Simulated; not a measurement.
# Gd: which structure wins at one pressure, part 3 of 4

Which of fcc, bcc, hcp, dhcp has the lowest enthalpy for Gd at one common pressure? The runs shown use PAW.

DFT PBE; a cell built from a prototype (fcc type), not taken from measurement. The steps go on from the part before.

## (9) The log goes on: hcp relaxed under pressure, PAW files

The log, continued:

```text
SCF iter   2: F=—  HF=-18659.833929 eV  |F-HF|=—  |Δ(HF+E_count)|=   7.07e-7  Δρ=3.39e-5 (↑2.68e-5 ↓3.39e-5)  dr2=7.93e-8  dr2_m=2.59e-7  M=13.763 μB ∫|m|=13.763 μB  β_m=0.65  ethr=4.87e-10  ⟨swp⟩=2.0  Hψ=14268  notcnv=0
SCF iter   3: F=—  HF=-18659.833929 eV  |F-HF|=—  |Δ(HF+E_count)|=   1.60e-7  Δρ=3.83e-6 (↑1.65e-6 ↓3.83e-6)  dr2=6.22e-9  dr2_m=1.35e-9  M=13.763 μB ∫|m|=13.763 μB  β_m=0.77  ethr=2.20e-10  ⟨swp⟩=2.0  Hψ=14386  notcnv=0
SCF iter   4: F=—  HF=-18659.833929 eV  |F-HF|=—  |Δ(HF+E_count)|=   1.51e-9  Δρ=2.10e-6 (↑1.55e-6 ↓2.10e-6)  dr2=2.66e-9  dr2_m=1.97e-10  M=13.763 μB ∫|m|=13.763 μB  β_m=0.73  ethr=1.73e-11  ⟨swp⟩=2.0  Hψ=14375  notcnv=0
SCF iter   5: F=-18659.833929 eV  HF=-18659.833929 eV  |F-HF|=5.49e-10  |Δ(HF+E_count)|=   1.24e-9  Δρ=2.03e-6 (↑5.50e-7 ↓2.03e-6)  dr2=8.51e-10  dr2_m=3.54e-10  M=13.763 μB ∫|m|=13.763 μB  ethr=7.38e-12  ⟨swp⟩=7.0  Hψ=54452  notcnv=0
SCF 5 converged in 5 iterations: F = -18659.833929 eV  dr2 = 8.51e-10
relax step   5: F+E_penalty+E_count = -18659.83392910 eV  Δ(F+E_penalty+E_count) = -3.983e-4 eV  max|allowed force component| = 2.776e-17 eV/Å  Δτ_max = 0.0000 Å  P = +70.000 GPa  Ω = 32.382 Å³  energy of the carried Pulay correction = -3.350e-5 eV  (5 SCF iters, dr2 threshold 5.88e-9 eV, accepted)
Initial wavefunctions: pseudopotential atomic-orbital guess (no wavefunctions were taken with the density)
iter 1 solved again at ethr=8.97e-9 eV; its pass at ethr=3.10e-3 eV (dr2=3.23e-6 eV) is discarded
SCF iter   1: F=—  HF=-18659.834113 eV  |F-HF|=—  |Δ(HF+E_count)|=         —  Δρ=2.65e-5 (↑1.30e-5 ↓2.65e-5)  dr2=3.51e-8  dr2_m=7.18e-8  M=13.763 μB ∫|m|=13.763 μB  β_m=0.65  ethr=8.97e-9  ⟨swp⟩=4.3  Hψ=69291  notcnv=0
spin=Collinear: Kerker preconditioning applied to the charge; magnetization (m = ρ↑ − ρ↓) channel mixes plain (no charge-response kernel on spin).
SCF iter   2: F=—  HF=-18659.834114 eV  |F-HF|=—  |Δ(HF+E_count)|=   2.82e-7  Δρ=1.18e-5 (↑8.90e-6 ↓1.18e-5)  dr2=4.30e-8  dr2_m=1.09e-8  M=13.763 μB ∫|m|=13.763 μB  β_m=0.56  ethr=9.74e-11  ⟨swp⟩=2.1  Hψ=14586  notcnv=0
SCF iter   3: F=—  HF=-18659.834114 eV  |F-HF|=—  |Δ(HF+E_count)|=   3.25e-8  Δρ=5.61e-6 (↑2.36e-6 ↓5.61e-6)  dr2=3.08e-9  dr2_m=2.71e-9  M=13.763 μB ∫|m|=13.763 μB  β_m=0.63  ethr=9.74e-11  ⟨swp⟩=2.1  Hψ=13706  notcnv=0
SCF iter   4: F=—  HF=-18659.834114 eV  |F-HF|=—  |Δ(HF+E_count)|=   5.45e-9  Δρ=1.38e-6 (↑5.48e-7 ↓1.38e-6)  dr2=5.64e-10  dr2_m=1.55e-10  M=13.763 μB ∫|m|=13.763 μB  β_m=0.82  ethr=8.56e-12  ⟨swp⟩=2.0  Hψ=14469  notcnv=0
SCF iter   5: F=—  HF=-18659.834114 eV  |F-HF|=—  |Δ(HF+E_count)|=  2.00e-10  Δρ=2.16e-7 (↑2.16e-7 ↓1.55e-7)  dr2=1.73e-11  dr2_m=1.55e-12  M=13.763 μB ∫|m|=13.763 μB  β_m=0.91  ethr=1.57e-12  ⟨swp⟩=2.0  Hψ=14453  notcnv=0
SCF iter   6: F=—  HF=-18659.834114 eV  |F-HF|=—  |Δ(HF+E_count)|=  3.27e-11  Δρ=4.74e-8 (↑3.40e-8 ↓4.74e-8)  dr2=5.44e-13  dr2_m=1.66e-13  M=13.763 μB ∫|m|=13.763 μB  β_m=0.95  ethr=1.00e-12  ⟨swp⟩=1.0  Hψ=9000  notcnv=0
SCF iter   7: F=-18659.834114 eV  HF=-18659.834114 eV  |F-HF|=3.64e-12  |Δ(HF+E_count)|=    0.00e0  Δρ=8.48e-8 (↑1.52e-8 ↓8.48e-8)  dr2=1.47e-12  dr2_m=5.44e-13  M=13.763 μB ∫|m|=13.763 μB  ethr=1.00e-12  ⟨swp⟩=4.6  Hψ=36741  notcnv=0
SCF 6 converged in 7 iterations: F = -18659.834114 eV  dr2 = 1.47e-12
relax step   6: F+E_penalty+E_count = -18659.83411378 eV  Δ(F+E_penalty+E_count) = -1.847e-4 eV  max|allowed force component| = 2.776e-17 eV/Å  Δτ_max = 0.0000 Å  P = +70.014 GPa  Ω = 32.382 Å³  stress off target by 4.90e-2 GPa  SCF on the basis re-selected at this cell (its energy is not comparable with the rows above)  (7 SCF iters)
basis re-selected at this cell: Δ(F+E_penalty+E_count) = -1.847e-4 eV, ΔP = +0.014 GPa vs the last step (what re-selecting the basis moved, of the pressure what is left beyond the Pulay correction that the steps carried, after the strain that the cell walked since its last selection, with what the two solves' SCF thresholds leave and, on support functions, any second-order correction that the steps lacked; it is no measure of the basis error at this ecutwfc). This SCF's stress stands 4.90e-2 GPa from its target on what of the cell is left free (relax.cell.stress_tol is 3.50e-2 GPa) and its largest allowed force component is 2.78e-17 eV/Å (relax.f_tol is 5.00e-3 eV/Å): not within both, so this SCF does not close the relaxation
Crystal: 2 atoms, lattice volume = 32.383 Å³
iter 1 solved again at ethr=4.53e-10 eV; its pass at ethr=3.10e-3 eV (dr2=1.63e-7 eV) is discarded
SCF iter   1: F=—  HF=-18659.834858 eV  |F-HF|=—  |Δ(HF+E_count)|=         —  Δρ=7.73e-5 (↑5.82e-5 ↓7.73e-5)  dr2=2.28e-7  dr2_m=1.33e-6  M=13.763 μB ∫|m|=13.763 μB  β_m=0.65  ethr=4.53e-10  ⟨swp⟩=3.0  Hψ=52309  notcnv=0
preconditioner: auto → Kerker (q_TF=auto, 2.777 Å⁻¹)  [metal: Δε(μ)=0.011 eV  Ē_g=12.292 eV  σ=0.050 eV  W_gap=0.05  n_scr=10 (ndim 8)  ℏωp=36.9 eV  f_vac=0.000  D(μ)=2.34/eV (n_scr^D=22)]
spin=Collinear: Kerker preconditioning applied to the charge; magnetization (m = ρ↑ − ρ↓) channel mixes plain (no charge-response kernel on spin).
SCF iter   2: F=—  HF=-18659.834858 eV  |F-HF|=—  |Δ(HF+E_count)|=   6.10e-7  Δρ=3.09e-5 (↑2.52e-5 ↓3.09e-5)  dr2=6.26e-8  dr2_m=2.21e-7  M=13.763 μB ∫|m|=13.763 μB  β_m=0.65  ethr=4.53e-10  ⟨swp⟩=2.0  Hψ=14361  notcnv=0
SCF iter   3: F=—  HF=-18659.834858 eV  |F-HF|=—  |Δ(HF+E_count)|=   1.54e-7  Δρ=4.49e-6 (↑4.49e-6 ↓4.09e-6)  dr2=9.55e-9  dr2_m=3.51e-9  M=13.764 μB ∫|m|=13.764 μB  β_m=0.56  ethr=1.74e-10  ⟨swp⟩=2.0  Hψ=14419  notcnv=0
SCF iter   4: F=—  HF=-18659.834858 eV  |F-HF|=—  |Δ(HF+E_count)|=   7.39e-9  Δρ=3.43e-6 (↑1.18e-6 ↓3.43e-6)  dr2=3.67e-9  dr2_m=9.85e-10  M=13.764 μB ∫|m|=13.764 μB  β_m=0.78  ethr=2.65e-11  ⟨swp⟩=2.0  Hψ=14180  notcnv=0
SCF iter   5: F=-18659.834858 eV  HF=-18659.834858 eV  |F-HF|=2.21e-9  |Δ(HF+E_count)|=   7.86e-9  Δρ=3.60e-6 (↑7.82e-7 ↓3.60e-6)  dr2=2.88e-9  dr2_m=1.05e-9  M=13.764 μB ∫|m|=13.764 μB  ethr=1.02e-11  ⟨swp⟩=6.1  Hψ=50859  notcnv=0
SCF 7 converged in 5 iterations: F = -18659.834858 eV  dr2 = 2.88e-9
relax step   7: F+E_penalty+E_count = -18659.83485837 eV  Δ(F+E_penalty+E_count) = -7.446e-4 eV  max|allowed force component| = 2.776e-17 eV/Å  Δτ_max = 0.0000 Å  P = +70.000 GPa  Ω = 32.383 Å³  energy of the carried Pulay correction = -7.115e-7 eV  (5 SCF iters, dr2 threshold 6.00e-9 eV, accepted)
iter 1 solved again at ethr=8.01e-9 eV; its pass at ethr=3.10e-3 eV (dr2=2.88e-6 eV) is discarded
SCF iter   1: F=—  HF=-18659.834860 eV  |F-HF|=—  |Δ(HF+E_count)|=         —  Δρ=1.48e-6 (↑5.73e-7 ↓1.48e-6)  dr2=4.14e-10  dr2_m=2.53e-10  M=13.764 μB ∫|m|=13.764 μB  β_m=0.65  ethr=8.01e-9  ⟨swp⟩=4.4  Hψ=69435  notcnv=0
spin=Collinear: Kerker preconditioning applied to the charge; magnetization (m = ρ↑ − ρ↓) channel mixes plain (no charge-response kernel on spin).
SCF iter   2: F=—  HF=-18659.834860 eV  |F-HF|=—  |Δ(HF+E_count)|=   1.09e-7  Δρ=9.21e-7 (↑2.63e-7 ↓9.21e-7)  dr2=1.57e-10  dr2_m=7.15e-11  M=13.764 μB ∫|m|=13.764 μB  β_m=0.65  ethr=1.15e-12  ⟨swp⟩=3.5  Hψ=20308  notcnv=0
SCF iter   3: F=—  HF=-18659.834860 eV  |F-HF|=—  |Δ(HF+E_count)|=  4.47e-10  Δρ=4.54e-7 (↑2.58e-7 ↓4.54e-7)  dr2=1.45e-11  dr2_m=3.51e-11  M=13.764 μB ∫|m|=13.764 μB  β_m=0.70  ethr=1.00e-12  ⟨swp⟩=2.2  Hψ=14249  notcnv=0
SCF iter   4: F=—  HF=-18659.834860 eV  |F-HF|=—  |Δ(HF+E_count)|=  1.42e-10  Δρ=1.62e-7 (↑5.94e-8 ↓1.62e-7)  dr2=1.13e-11  dr2_m=1.74e-12  M=13.764 μB ∫|m|=13.764 μB  β_m=0.69  ethr=1.00e-12  ⟨swp⟩=1.0  Hψ=9000  notcnv=0
SCF iter   5: F=—  HF=-18659.834860 eV  |F-HF|=—  |Δ(HF+E_count)|=  7.28e-12  Δρ=5.44e-8 (↑4.19e-8 ↓5.44e-8)  dr2=9.89e-13  dr2_m=2.99e-13  M=13.764 μB ∫|m|=13.764 μB  β_m=0.85  ethr=1.00e-12  ⟨swp⟩=1.0  Hψ=9000  notcnv=0
SCF iter   6: F=-18659.834860 eV  HF=-18659.834860 eV  |F-HF|=1.09e-11  |Δ(HF+E_count)|=    0.00e0  Δρ=3.04e-8 (↑1.01e-8 ↓3.04e-8)  dr2=4.69e-13  dr2_m=4.17e-14  M=13.764 μB ∫|m|=13.764 μB  ethr=1.00e-12  ⟨swp⟩=4.6  Hψ=37026  notcnv=0
SCF 8 converged in 6 iterations: F = -18659.834860 eV  dr2 = 4.69e-13
relax step   8: F+E_penalty+E_count = -18659.83485985 eV  Δ(F+E_penalty+E_count) = -1.477e-6 eV  max|allowed force component| = 3.701e-17 eV/Å  Δτ_max = 0.0000 Å  P = +70.000 GPa  Ω = 32.383 Å³  stress off target by 2.52e-4 GPa  SCF on the basis re-selected at this cell (its energy is not comparable with the rows above)  (6 SCF iters)
basis re-selected at this cell: Δ(F+E_penalty+E_count) = -1.477e-6 eV, ΔP = +0.000 GPa vs the last step (what re-selecting the basis moved, of the pressure what is left beyond the Pulay correction that the steps carried, after the strain that the cell walked since its last selection, with what the two solves' SCF thresholds leave and, on support functions, any second-order correction that the steps lacked; it is no measure of the basis error at this ecutwfc). This SCF's stress stands 2.52e-4 GPa from its target on what of the cell is left free (relax.cell.stress_tol is 3.50e-2 GPa) and its largest allowed force component is 3.70e-17 eV/Å (relax.f_tol is 5.00e-3 eV/Å): within both
SCF converged after 6 iterations
Magnetization: 13.7636 μB (24.8818 up, 11.1182 down)
Absolute magnetization: 13.7636 μB (∫|ρ↑−ρ↓|, with the PAW one-centre terms)
Spin contamination: 0.1154 ħ² per cell (⟨S²⟩ above its minimum at these occupations)
Per-site moments (μB) at R_I (Å): [(6.762020296440104, 1.1555817335492486), (6.762020296440104, 1.1555817335492486)]
Free energy (F): -18659.834860 eV
Harris-Foulkes:  -18659.834860 eV  (|F-HF|=1.09e-11)
Internal energy: -18659.815498 eV  (E = F + TS)
E sigma→0 (E₀):  -18659.825179 eV
Entropy (-TS):   -0.019362 eV (-9.681 meV/atom)
Fermi energy:    26.282909 eV
--- Per-component energies (eV) ---
  E_band       = 466.250829
  E_kinetic    = 844.942119
  E_local      = -2538.554125  (includes V_loc(G=0)·N_el)
  E_nonlocal   = 584.383511
  E_hartree    = 1156.019636
  E_xc         = -479.930619
  E_vxc        = -524.661313  (∫ρ·V_xc dr)
  E_paw        = -12901.612604  (= ΣΔE_a)
  E_vpaw       = -211.898679  (= ΣTr[D̂ρ^β])
  E_aug_tail   = 0.000000  (compensation charges beyond the density's cutoff)
  E_ewald      = -5325.063416
  E_smearing   = -0.019362  (= −TS)
  E_closure    = 0.000000  (closes the sum)
  Σ components = -18659.834860   (vs F -18659.834860, Δ=0.00e0)
--- Forces (eV/Å), atoms counted from 1 ---
  atom   1  Gd     0.00000000     0.00000000    -0.00000000
  atom   2  Gd    -0.00000000    -0.00000000     0.00000000
  max |Σ_I F_I| component: 4.63e-18 eV/Å
--- Stress (GPa, compression-positive) ---
       70.000199       0.000000      -0.000000
        0.000000      70.000199      -0.000000
       -0.000000      -0.000000      70.000252
  P = ⅓ Tr σ = 70.0002 GPa (700.002 kbar)
--- Band table (eV; the first three rows and the last of 300) ---
  k-point 0 ↑: bands = ["-18.8176", "-17.9551", "1.6128", "6.0924", "6.0924", "6.2935", "6.6095", "6.6095", "22.1020", "22.1623", "22.2513", "22.3618", "22.6932", "22.6932", "22.8332", "22.8332", "22.8590", "22.8590", "22.9009", "23.1023", "23.1023", "23.1968", "23.2808", "23.2969", "27.3513", "28.1756", "28.1756", "29.3870", "29.3870", "31.5257"]
  k-point 1 ↑: bands = ["-18.7938", "-17.9837", "1.7295", "6.1074", "6.1074", "6.1107", "6.5933", "6.5933", "22.1603", "22.1948", "22.3393", "22.4152", "22.6821", "22.6821", "22.8101", "22.8101", "22.8594", "22.8854", "22.8854", "23.1221", "23.1221", "23.2813", "23.2845", "23.2964", "27.2883", "28.1072", "28.1072", "29.2698", "29.2698", "31.7744"]
  k-point 2 ↑: bands = ["-18.7247", "-18.0650", "2.0708", "5.6084", "6.1510", "6.1510", "6.5470", "6.5470", "22.1564", "22.1929", "22.4180", "22.6639", "22.6639", "22.7620", "22.7620", "22.7857", "22.9473", "22.9473", "22.9531", "23.1562", "23.1562", "23.2827", "23.2950", "23.4868", "27.1665", "27.9843", "27.9843", "28.9708", "28.9708", "31.4073"]
  k-point 149 ↓: bands = ["-14.5283", "-14.5132", "4.3445", "4.3483", "5.1683", "5.4092", "7.7163", "7.7864", "24.6702", "24.7121", "25.2987", "26.0294", "27.3562", "27.3895", "27.4846", "27.5348", "27.6890", "27.7111", "27.9489", "27.9518", "28.1985", "28.1995", "28.5226", "28.5249", "28.8805", "28.9696", "30.7411", "30.8992", "32.2396", "32.4299"]
--- Relaxed structure (6 steps of the walk, 6 accepted, 2 SCFs on fresh bases) ---
  F+E_penalty+E_count = -18659.83485985 eV   max|allowed force component| = 3.701e-17 eV/Å   (the final SCF, on the basis selected at the relaxed cell)
  cell:  # Å, volume = 32.3832 Å³
    - [2.8014102631496933, -7.340302960146338e-33, -1.026280269120717e-18]
    - [-1.4007051315748467, 2.426092454310084, 5.131401345603609e-19]
    - [-1.6625740359892802e-18, 1.486411349441899e-33, 4.76470266496754]
  atoms:
    - { symbol: Gd, position: [0.33333333333333337, 0.6666666666666667, 0.25] }
    - { symbol: Gd, position: [0.6666666666666666, 0.33333333333333337, 0.75] }
```

Wall time 95 s (2 threads of Arm Neoverse V1, shared host); peak memory 0.5 GiB.

Relaxation path:

| step | energy from step 1 (eV/cell) | largest force component (eV/Å) | pressure (GPa) | volume (Å³) |
| --- | --- | --- | --- | --- |
| 1 | 0.0000 | 0.0000 | 71.49 | 32.26 |
| 2 | -0.2829 | 0.0000 | 66.95 | 32.87 |
| 3 | -0.0828 | 0.0000 | 69.86 | 32.40 |
| 4 | -0.0736 | 0.0000 | 70.01 | 32.38 |
| 5 | -0.0740 | 0.0000 | 70.00 | 32.38 |
| 6 | -0.0742 | 0.0000 | 70.01 | 32.38 |
| 7 | -0.0749 | 0.0000 | 70.00 | 32.38 |
| 8 | -0.0749 | 0.0000 | 70.00 | 32.38 |

Step 1 is the start. Steps 6, 8 repeat the geometry before on a plane-wave basis chosen anew for that cell, so the energy can jump there without any move; the table keeps such jumps.

| input's cell | before | after | change |
| --- | --- | --- | --- |
| a (Å) | 2.844 | 2.801 | -1.5 % |
| b (Å) | 2.844 | 2.801 | -1.5 % |
| c (Å) | 4.607 | 4.765 | +3.4 % |
| volume (Å³/atom) | 16.13 | 16.19 | +0.4 % |

In short: pressure 70.00 GPa; no gap; spin moments Gd1 6.76 μB.

## (10) Dhcp relaxed under pressure, PAW

input.yaml reads:

```yaml
crystal:
  lattice:
    - [2.8406411724, 0.0, 0.0]
    - [-1.4203205862, 2.4600674183, 0.0]
    - [0.0, 0.0, 9.2320838103]
  atoms:
    - { symbol: Gd, position: [0.0, 0.0, 0.0], spin: 7.0 }
    - { symbol: Gd, position: [0.0, 0.0, 0.5], spin: 7.0 }
    - { symbol: Gd, position: [0.3333333333, 0.6666666667, 0.25], spin: 7.0 }
    - { symbol: Gd, position: [0.6666666667, 0.3333333333, 0.75], spin: 7.0 }
magnetization:
  spin_polarized: true
kpoints:
  mp_grid: { grid: [13, 13, 4] }
scf:
  occupations: { method: fermi_dirac, width: 0.05 }
hamiltonian:
  xc: pbe
  pseudopotentials: { kind: paw }
output:
  forces: true
  stress: true
  eigenvalues: true
relax:
  f_tol: 0.005
  max_steps: 40
  cell: { p_target: 70.0, stress_tol: 0.035 }
```

Launch:

```bash
dft run input.yaml --threads 2 --pin off --max-ram 7168MiB --backend cpu --events-out ev --progress --plain --runs-dir out
```

The program printed, shortened:

```text
[...]
[... 3 set-up lines as earlier in the session ...]
[...]
Crystal: 4 atoms, lattice volume = 64.515 Å³
Basis set: ecut = 420 eV, 1255 PW (Γ), exchange–correlation on 40×40×128 points (8 copies of the dense FFT grid, shifted against one another)
Bands: 60, of which v1, the nominal top of the filled ones, is band 36 counted from 1 (35 counted from 0)
[...]
relax step   3: F+E_penalty+E_count = -37319.97037481 eV  Δ(F+E_penalty+E_count) = -1.789e-1 eV  max|allowed force component| = 4.626e-17 eV/Å  Δτ_max = 0.0000 Å  P = +69.952 GPa  Ω = 64.919 Å³  energy of the carried Pulay correction = -2.010e-4 eV  (12 SCF iters, accepted)
[...]
```

[end of part 3 of 4]
